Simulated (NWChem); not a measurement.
```json
[
 {"": "A", "SMILES": "O=S(=O)=O", "formula": "SO3", "geometry optimised at": "PBE0/def2-SVP"},
 {"": "B", "SMILES": "[SiH3]Cl", "formula": "SiH3Cl", "geometry optimised at": "PBE0/def2-SVP"},
 {"": "C", "SMILES": "FC(Br)(Br)Br", "formula": "CBr3F", "geometry optimised at": "PBE0/def2-SVP"},
 {"": "D", "SMILES": "C(C)(Cl)Cl", "formula": "C2H4Cl2", "geometry optimised at": "PBE0/def2-SVP"}
]
```

**Question.** Rank by dipole moment, lowest first, as NWChem gives it at B3LYP/aug-cc-pVTZ.

**Answer.** A (0.00 D), C (0.42 D), B (1.33 D), D (2.08 D)
